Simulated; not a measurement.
# Co5Si22 interface cell: levels of theory, part 2 of 2

Aim: for Co5Si22 interface cell, compare levels of theory; the runs are relaxing cell and atoms and single point.

DFT PBEsol, scalar-relativistic, plane waves, PAW, and further levels as typed in the inputs. Earlier steps stand in the parts before.

## 3. Single point: PBE, mesh 12×12×1

It takes the final geometry of step 2.

Contents of input.yaml:

```yaml
crystal:
  lattice:
    - [3.8402969286, 0.0, 0.0]
    - [-1.9201484643, 3.3257946983, 0.0]
    - [0.0, 0.0, 34.2375095188]
  atoms:
    - { symbol: Si, position: [0.3333333333, 0.6666666667, -0.0052142244] }
    - { symbol: Si, position: [0.6666666667, 0.3333333333, 0.0174718467] }
    - { symbol: Si, position: [0.6666666667, 0.3333333333, 0.0861760409] }
    - { symbol: Si, position: [0.0, 0.0, 0.1090656151] }
    - { symbol: Si, position: [0.0, 0.0, 0.1777761732] }
    - { symbol: Si, position: [0.3333333333, 0.6666666667, 0.2006711491] }
    - { symbol: Si, position: [0.3333333333, 0.6666666667, 0.2693738873] }
    - { symbol: Si, position: [0.6666666667, 0.3333333333, 0.2922688633] }
    - { symbol: Si, position: [0.6666666667, 0.3333333333, 0.3609794214] }
    - { symbol: Si, position: [0.0, 0.0, 0.3838689956] }
    - { symbol: Si, position: [0.0, 0.0, 0.4525731897] }
    - { symbol: Si, position: [0.3333333333, 0.6666666667, 0.4752592609] }
    - { symbol: Si, position: [0.3333333333, 0.6666666667, 0.5441728664] }
    - { symbol: Co, position: [0.6666666667, 0.3333333333, 0.5615094122] }
    - { symbol: Si, position: [0.0, 0.0, 0.5795906936] }
    - { symbol: Si, position: [0.6666666667, 0.3333333333, 0.6272531583] }
    - { symbol: Co, position: [0.0, 0.0, 0.6464117064] }
    - { symbol: Si, position: [0.3333333333, 0.6666666667, 0.6682244212] }
    - { symbol: Si, position: [0.0, 0.0, 0.7141379098] }
    - { symbol: Co, position: [0.3333333333, 0.6666666667, 0.7350225182] }
    - { symbol: Si, position: [0.6666666667, 0.3333333333, 0.7559071267] }
    - { symbol: Si, position: [0.3333333333, 0.6666666667, 0.8018206153] }
    - { symbol: Co, position: [0.6666666667, 0.3333333333, 0.82363333] }
    - { symbol: Si, position: [0.0, 0.0, 0.8427918782] }
    - { symbol: Si, position: [0.6666666667, 0.3333333333, 0.8904543428] }
    - { symbol: Co, position: [0.0, 0.0, 0.9085356242] }
    - { symbol: Si, position: [0.3333333333, 0.6666666667, 0.9258721701] }
scf:
  occupations: { method: gaussian, width: 0.05 }
output: {}
kpoints:
  mp_grid: { grid: [12, 12, 1] }
hamiltonian:
  xc: pbe
```

Command:

```sh
$ dft run input.yaml --threads 4 --pin off --max-ram 11776MiB --backend cpu --events-out ev --progress --plain --runs-dir out
```

Standard output, shortened:

```text
Warning: RAYON_NUM_THREADS=4 ignored (pool sized by the plan → 4); use --threads N
[...]
Pseudopotentials: kind: paw
Pseudopotential: Si, paw, valence charge 4, recommended cutoff 420 eV (normal), Si.paw
Pseudopotential: Co, paw, valence charge 17, recommended cutoff 420 eV (normal), Co.paw
Functional definition: PBE
[...]
Crystal: 27 atoms, lattice volume = 437.283 Å³
Basis set: ecut = 420 eV, 8527 PW (Γ)
Bands: 114, of which v1, the nominal top of the filled ones, is band 87 counted from 1 (86 counted from 0)
Symmetry: 12 space group operations
Space group: P-3m1 (ITA 164), of the structure as read, at distance tolerance 7.6e-5 Å
k-points: 19 of 144
[...]
SCF iter   1: F=—  HF=-39624.163566 eV  |F-HF|=—  |Δ(HF+E_count)|=         —  Δρ=8.26e-3  dr2=4.23e-1  ethr=1.77e-3  ⟨swp⟩=6.8  Hψ=9629  notcnv=0  defer=121
[...]
SCF iter  15: F=-39624.125092 eV  HF=-39624.125092 eV  |F-HF|=4.43e-8  |Δ(HF+E_count)|=   1.00e-8  Δρ=2.85e-6  dr2=5.08e-8  ethr=5.78e-11  ⟨swp⟩=2.0  Hψ=3877  notcnv=0
[...]
SCF converged after 15 iterations
Free energy (F): -39624.125092 eV
[...]
E sigma→0 (E₀):  -39624.121863 eV
Entropy (-TS):   -0.006458 eV (-0.239 meV/atom)
Fermi energy:    9.199508 eV
[...]
```

Run time: 13 s. Hardware: 4 threads of Intel Xeon 6975P-C (Granite Rapids), shared host; peak memory 1.8 GiB.

## 4. Single point: LDA

It takes the final geometry of step 2.

input.yaml: that of step 3 with these lines changed.

```diff
@@ -39,2 +39,2 @@
 hamiltonian:
-  xc: pbe
+  xc: lda
```

Command:

```sh
$ dft run input.yaml --threads 4 --pin off --max-ram 11776MiB --backend cpu --events-out ev --progress --plain --runs-dir out
```

Standard output, shortened:

```text
Warning: RAYON_NUM_THREADS=4 ignored (pool sized by the plan → 4); use --threads N
[...]
[... 3 set-up lines as earlier in the session ...]
Functional definition: SPW92
[...]
Crystal: 27 atoms, lattice volume = 437.283 Å³
Basis set: ecut = 420 eV, 8527 PW (Γ)
Bands: 114, of which v1, the nominal top of the filled ones, is band 87 counted from 1 (86 counted from 0)
[... 2 set-up lines as earlier in the session ...]
k-points: 19 of 144
[...]
SCF iter   1: F=—  HF=-38711.650736 eV  |F-HF|=—  |Δ(HF+E_count)|=         —  Δρ=9.35e-3  dr2=4.02e-1  ethr=1.77e-3  ⟨swp⟩=6.7  Hψ=9592  notcnv=0  defer=123
[...]
SCF iter  15: F=-38711.598685 eV  HF=-38711.598686 eV  |F-HF|=5.64e-8  |Δ(HF+E_count)|=   2.78e-8  Δρ=1.83e-6  dr2=6.10e-8  ethr=5.78e-11  ⟨swp⟩=1.0  Hψ=4275  notcnv=0
[...]
SCF converged after 15 iterations
Free energy (F): -38711.598685 eV
[...]
E sigma→0 (E₀):  -38711.595255 eV
Entropy (-TS):   -0.006860 eV (-0.254 meV/atom)
Fermi energy:    8.950587 eV
[...]
```

Wall time 15 s (4 threads of Intel Xeon 6975P-C (Granite Rapids), shared host); peak memory 1.8 GiB.

## 5. Single point: r2SCAN

It takes the final geometry of step 2.

input.yaml: that of step 4 with these lines changed.

```diff
@@ -35,3 +35,7 @@
   occupations: { method: gaussian, width: 0.05 }
-output: {}
+output:
+  write_density: true
+  write_potential: true
+  elf: true
+  volumetric_format: npy
 kpoints:
@@ -39,2 +43,2 @@
 hamiltonian:
-  xc: lda
+  xc: r2scan
```

Command:

```sh
$ dft run input.yaml --threads 4 --pin off --max-ram 11776MiB --backend cpu --events-out ev --progress --plain --runs-dir out
```

Standard output, shortened:

```text
Warning: RAYON_NUM_THREADS=4 ignored (pool sized by the plan → 4); use --threads N
[...]
[... 1 set-up line as earlier in the session ...]
Pseudopotential: Si, paw, valence charge 4, recommended cutoff 500 eV (meta_gga), Si.paw
Pseudopotential: Co, paw, valence charge 17, recommended cutoff 500 eV (meta_gga), Co.paw
Functional definition: r2SCAN
[...]
Crystal: 27 atoms, lattice volume = 437.283 Å³
Basis set: ecut = 500 eV, 10943 PW (Γ), exchange–correlation on 120×120×1000 points (64 copies of the dense FFT grid, shifted against one another)
Bands: 114, of which v1, the nominal top of the filled ones, is band 87 counted from 1 (86 counted from 0)
[... 2 set-up lines as earlier in the session ...]
k-points: 19 of 144
[...]
SCF iter   1: F=—  HF=-39721.286852 eV  |F-HF|=—  |Δ(HF+E_count)|=         —  Δρ=1.72e-2  dr2=1.13e0  dr2_τ=4.19e-1  ethr=1.77e-3  ⟨swp⟩=7.5  Hψ=10002  notcnv=0  defer=118
[...]
SCF iter  26: F=-39721.690588 eV  HF=-39721.690588 eV  |F-HF|=9.26e-8  |Δ(HF+E_count)|=   3.25e-9  Δρ=3.41e-6  dr2=9.59e-8  dr2_τ=1.01e-9  ethr=5.78e-11  ⟨swp⟩=10.2  Hψ=8860  notcnv=0
[...]
SCF converged after 26 iterations
Free energy (F): -39721.690588 eV
[...]
E sigma→0 (E₀):  -39721.687969 eV
Entropy (-TS):   -0.005237 eV (-0.194 meV/atom)
Fermi energy:    9.177574 eV
[...]
--- Band table (eV; the first three rows and the last of 19) ---
[...]
```

Run time: 52 s. Hardware: 4 threads of Intel Xeon 6975P-C (Granite Rapids), shared host; peak memory 3 GiB.

Density in a lattice plane of the grid's cell (edges 3.84 and 34.24 Å, at 0.000 of the third edge), which holds Si and Co.

Values in e/Å³, 12 rows by 6 columns:
```
28.21  2.25  0.40  0.38  0.40  2.25
 0.12  0.41  0.36  0.34  0.36  0.41
 0.14  0.19  0.33  0.47  0.33  0.19
 2.44  0.65  0.30  0.27  0.30  0.64
 0.06  0.34  0.28  0.23  0.28  0.34
 0.05  0.07  0.10  0.13  0.10  0.07
 0.58  0.33  0.09  0.04  0.09  0.33
 0.05  0.06  0.09  0.13  0.09  0.06
 0.02  0.04  0.12  0.20  0.12  0.04
 0.21  0.34  0.18  0.10  0.18  0.34
 0.27  0.30  0.25  0.21  0.25  0.30
 0.03  0.08  0.31  0.55  0.31  0.08
```
Columns run along the first of these edges and rows up along the second, over one cell in 6 and 12 even steps from the bottom left corner. Atoms in the plane (fractional): Si at (0.00, 0.11), Si at (0.00, 0.18), Si at (0.00, 0.38), Si at (0.00, 0.45), Si at (0.00, 0.58), Co at (0.00, 0.65), Si at (0.00, 0.71), Si at (0.00, 0.84), Co at (0.00, 0.91).

ELF in the same plane.

Values, 12 rows by 6 columns:
```
0.91 0.29 0.56 0.71 0.56 0.29
0.21 0.60 0.52 0.28 0.52 0.60
0.26 0.40 0.53 0.59 0.53 0.40
0.28 0.20 0.51 0.51 0.51 0.20
0.47 0.41 0.47 0.28 0.47 0.41
0.09 0.12 0.26 0.39 0.26 0.12
0.95 0.82 0.24 0.03 0.24 0.82
0.08 0.11 0.25 0.40 0.25 0.11
0.01 0.06 0.35 0.55 0.35 0.06
0.37 0.49 0.54 0.26 0.54 0.49
0.42 0.72 0.72 0.47 0.72 0.72
0.03 0.21 0.81 0.95 0.81 0.21
```
Columns run along the first of these edges and rows up along the second, over one cell in 6 and 12 even steps from the bottom left corner. Atoms in the plane (fractional): Si at (0.00, 0.11), Si at (0.00, 0.18), Si at (0.00, 0.38), Si at (0.00, 0.45), Si at (0.00, 0.58), Co at (0.00, 0.65), Si at (0.00, 0.71), Si at (0.00, 0.84), Co at (0.00, 0.91).

Both are smooth fields of the valence electrons: close to the nuclei they are not physical.

Maxima of ELF outside the ion cores: 0.96 on the Si–Si line, 1.1 Å from Si; 0.78 on the Si–Co line, 0.9 Å from Si.

## 6. Summary of results

This closing draws on all 2 parts.

```
step   level   k mesh  energy (eV)  gap on the mesh (eV)  time
   2  PBEsol    8×8×1   -39144.864                  0.00  68 s
   3     PBE  12×12×1   -39624.122                   n/a  13 s
   4     LDA  12×12×1   -38711.595                   n/a  15 s
   5  r2SCAN  12×12×1   -39721.688                  0.00  52 s
```

Totals of different systems or levels have different zeros; only balanced differences at one level mean anything.

What this shows: Spin polarisation is off in the runs that give these values; a magnetic solution could lie lower.
